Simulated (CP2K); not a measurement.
**SnH3 (SMILES [SnH3]): MNDO**

Aim: the vertical electron affinity of SnH3 at MNDO, from 2 runs. 

Program for the calculation: CP2K 2026.2.

2 further runs of the same task are left out: 2 set aside as unsound or not needed.

## 1. Starting point

The species is SnH3 (4 atoms), meant as a doublet with charge 0. SMILES: `[SnH3]`. The coordinates come from a PBE0-D4/def2-TZVP relaxation.

Bond lengths: Sn1–H2 1.715 Å, Sn1–H3 1.715 Å, Sn1–H4 1.715 Å. Angles: H2–Sn1–H3 109.6°, H2–Sn1–H4 109.6°, H3–Sn1–H4 109.6°.

## 2. The energy at MNDO

job.inp reads:

```
&GLOBAL
    PROJECT job
    RUN_TYPE ENERGY
    PRINT_LEVEL MEDIUM
&END GLOBAL

&FORCE_EVAL
    METHOD QS
    &DFT
        CHARGE 0
        MULTIPLICITY 2
        SPIN_POLARIZED T
        &QS
            METHOD MNDO
            EPS_DEFAULT 1.0E-10
            &SE
                &COULOMB
                    CUTOFF [angstrom] 50
                    RC_RANGE [angstrom] 0
                &END COULOMB
                &EXCHANGE
                    CUTOFF [angstrom] 50
                    RC_RANGE [angstrom] 0
                &END EXCHANGE
            &END SE
        &END QS
        &POISSON
            PERIODIC NONE
            POISSON_SOLVER ANALYTIC
        &END POISSON
        &SCF
            SCF_GUESS ATOMIC
            EPS_SCF 1.0E-07
            MAX_SCF 30
            &OT ON
                MINIMIZER DIIS
                PRECONDITIONER FULL_SINGLE_INVERSE
            &END OT
            &OUTER_SCF
                EPS_SCF 1.0E-07
                MAX_SCF 5
            &END OUTER_SCF
        &END SCF
        &PRINT
            &MOMENTS
                PERIODIC F
                REFERENCE COM
                MAX_MOMENT 1
            &END MOMENTS
            &MO_CUBES
                NLUMO 3
                NHOMO -1
                WRITE_CUBE F
            &END MO_CUBES
            &HIRSHFELD OFF
            &END HIRSHFELD
        &END PRINT
    &END DFT
    &SUBSYS
        &CELL
            ABC [angstrom] 18.2 18.5 18.2
            PERIODIC NONE
        &END CELL
        &COORD
            Sn     0.280200    -0.211600    -0.271700
            H      1.055200     0.011000     1.241700
            H     -1.125000    -1.172200    -0.064000
            H     -0.154900     1.312500    -0.926300
        &END COORD
        &TOPOLOGY
            &CENTER_COORDINATES
            &END CENTER_COORDINATES
        &END TOPOLOGY
    &END SUBSYS
&END FORCE_EVAL
```

Command:

```
$ OMP_NUM_THREADS=1 cp2k.psmp -i job.inp -o job.out
```

Log, cut to the lines that bear on the results:

```text
CP2K| version string:                                       CP2K version 2026.2
[...]
 GLOBAL| Method name                                                        CP2K
[...]
 GLOBAL| Run type                                                         ENERGY
[...]
                             - Atoms:                                          4
[...]
                             - Spherical basis functions:                      7
[...]
 Number of electrons:                                                          4
[...]
     1 OT DIIS     0.80E-01    0.0     0.18510606        -4.2768183456 -4.28E+00
[...]
    17 OT DIIS     0.80E-01    0.0     0.00000004        -4.9856206533 -8.62E-13
  *** SCF run converged in    17 steps ***
  Core-core repulsion energy [eV]:                             99.43394413855771
  Core Hamiltonian energy [eV]:                              -181.24757606198907
  Two-electron integral energy [eV]:                         -107.70401087067972
  Electronic energy [eV]:                                    -235.09958149732893
  Total energy [eV]:                                         -135.66563735877122
  Atomic reference energy [eV]:                               137.95188721824206
  Heat of formation [kcal/mol]:                                52.72217841716801
[...]
 SE_DIPOLE| Moment [Debye]         -0.06165399       0.04550869       0.06173652
 SE_DIPOLE| Derivative [a.u.]       0.00000000       0.00000000       0.00000000
 *** WARNING in qs_scf_post_se.F:140 :: Printing of MO cube files not ***
 *** implemented for Semi-Empirical method.                           ***
 ENERGY| Total FORCE_EVAL ( QS ) energy [hartree]             -4.985620653250386
[...]
```

Wall time 2.6 s (1 thread of Intel Xeon Platinum 8259CL at 2.50GHz (Skylake/Cascade Lake), shared host); peak memory 0.19 GiB.

## 3. The singlet anion, same level

gas.inp reads:

```
&FORCE_EVAL
    METHOD QS
    &DFT
        CHARGE -1
        &QS
            METHOD MNDO
            EPS_DEFAULT 1.0E-10
            &SE
                &COULOMB
                    CUTOFF [angstrom] 50
                    RC_RANGE [angstrom] 0
                &END COULOMB
                &EXCHANGE
                    CUTOFF [angstrom] 50
                    RC_RANGE [angstrom] 0
                &END EXCHANGE
            &END SE
        &END QS
        ! isolated system
        &POISSON
            PERIODIC NONE
            POISSON_SOLVER ANALYTIC
        &END POISSON
        ! SCF settings
        &SCF
            SCF_GUESS ATOMIC
            EPS_SCF 1.0E-07
            MAX_SCF 100
            ADDED_MOS 2
            &DIAGONALIZATION
                ALGORITHM STANDARD
            &END DIAGONALIZATION
            &MIXING
                METHOD DIRECT_P_MIXING
                ALPHA 0.4
            &END MIXING
        &END SCF
        ! extra output
        &PRINT
            &MOMENTS
                PERIODIC F
                REFERENCE COM
                MAX_MOMENT 1
            &END MOMENTS
            &MO ON
                ENERGIES T
                OCCUPATION_NUMBERS T
                NDIGITS 6
                &EACH
                    QS_SCF 0
                &END EACH
                ADD_LAST NUMERIC
            &END MO
            &HIRSHFELD OFF
            &END HIRSHFELD
        &END PRINT
    &END DFT
    ! structure
    &SUBSYS
        &CELL
            ABC 18.2 18.5 18.2
            PERIODIC NONE
        &END CELL
        &COORD
            Sn     0.280200    -0.211600    -0.271700
            H      1.055200     0.011000     1.241700
            H     -1.125000    -1.172200    -0.064000
            H     -0.154900     1.312500    -0.926300
        &END COORD
        &TOPOLOGY
            &CENTER_COORDINATES
            &END CENTER_COORDINATES
        &END TOPOLOGY
    &END SUBSYS
&END FORCE_EVAL

&GLOBAL
    PROJECT_NAME gas
    RUN_TYPE ENERGY
    PRINT_LEVEL MEDIUM
&END GLOBAL
```

Command:

```
$ OMP_NUM_THREADS=1 cp2k.psmp -i gas.inp -o gas.out
```

Log, cut to the lines that bear on the results:

```text
CP2K| version string:                                       CP2K version 2026.2
[...]
 GLOBAL| Method name                                                        CP2K
[...]
 GLOBAL| Run type                                                         ENERGY
[...]
                             - Atoms:                                          4
[...]
                             - Spherical basis functions:                      7
[...]
 Number of electrons:                                                          8
[...]
     1 P_Mix/Diag. 0.40E+00    0.0     0.89923995        -3.7304354939 -3.73E+00
[...]
    31 DIIS/Diag.  0.27E-09    0.0     3.2396E-10        -5.0733484397 -1.77E-11
  *** SCF run converged in    31 steps ***
  Core-core repulsion energy [eV]:                             99.43394413855771
  Core Hamiltonian energy [eV]:                              -199.86622633394322
  Two-electron integral energy [eV]:                          -75.24109927195816
  Electronic energy [eV]:                                    -237.48677596992232
  Total energy [eV]:                                         -138.05283183136459
  Atomic reference energy [eV]:                               137.95188721824206
  Heat of formation [kcal/mol]:                                -2.32783826371902
[...]
 SE_DIPOLE| Moment [Debye]          0.35817876      -0.26410564      -0.35859831
 SE_DIPOLE| Derivative [a.u.]       0.00000000       0.00000000       0.00000000
 ENERGY| Total FORCE_EVAL ( QS ) energy [hartree]             -5.073348439723040
[...]
```

Run time: 1.5 s. Hardware: 1 thread of Intel Xeon Platinum 8259CL at 2.50GHz (Skylake/Cascade Lake), shared host; peak memory 0.19 GiB.

## 4. Outcome

At MNDO:

| quantity | value |
| --- | --- |
| doublet SnH3: total energy | -4.98562 Eh |
| doublet SnH3: dipole moment | 0.10 D |
| doublet SnH3: heat of formation | 52.7 kcal/mol |
| singlet anion: total energy | -5.07335 Eh |
| singlet anion: HOMO energy | -2.54 eV |
| singlet anion: LUMO energy | 7.26 eV |
| singlet anion: HOMO–LUMO gap | 9.81 eV |
| singlet anion: heat of formation | -2.3 kcal/mol |
| vertical electron affinity (to the singlet anion) | 2.387 eV |

What this shows: At fixed nuclei the extra electron is bound by 2.39 eV (230 kJ/mol). A minimal valence basis can't be trusted even for the sign of an electron affinity.
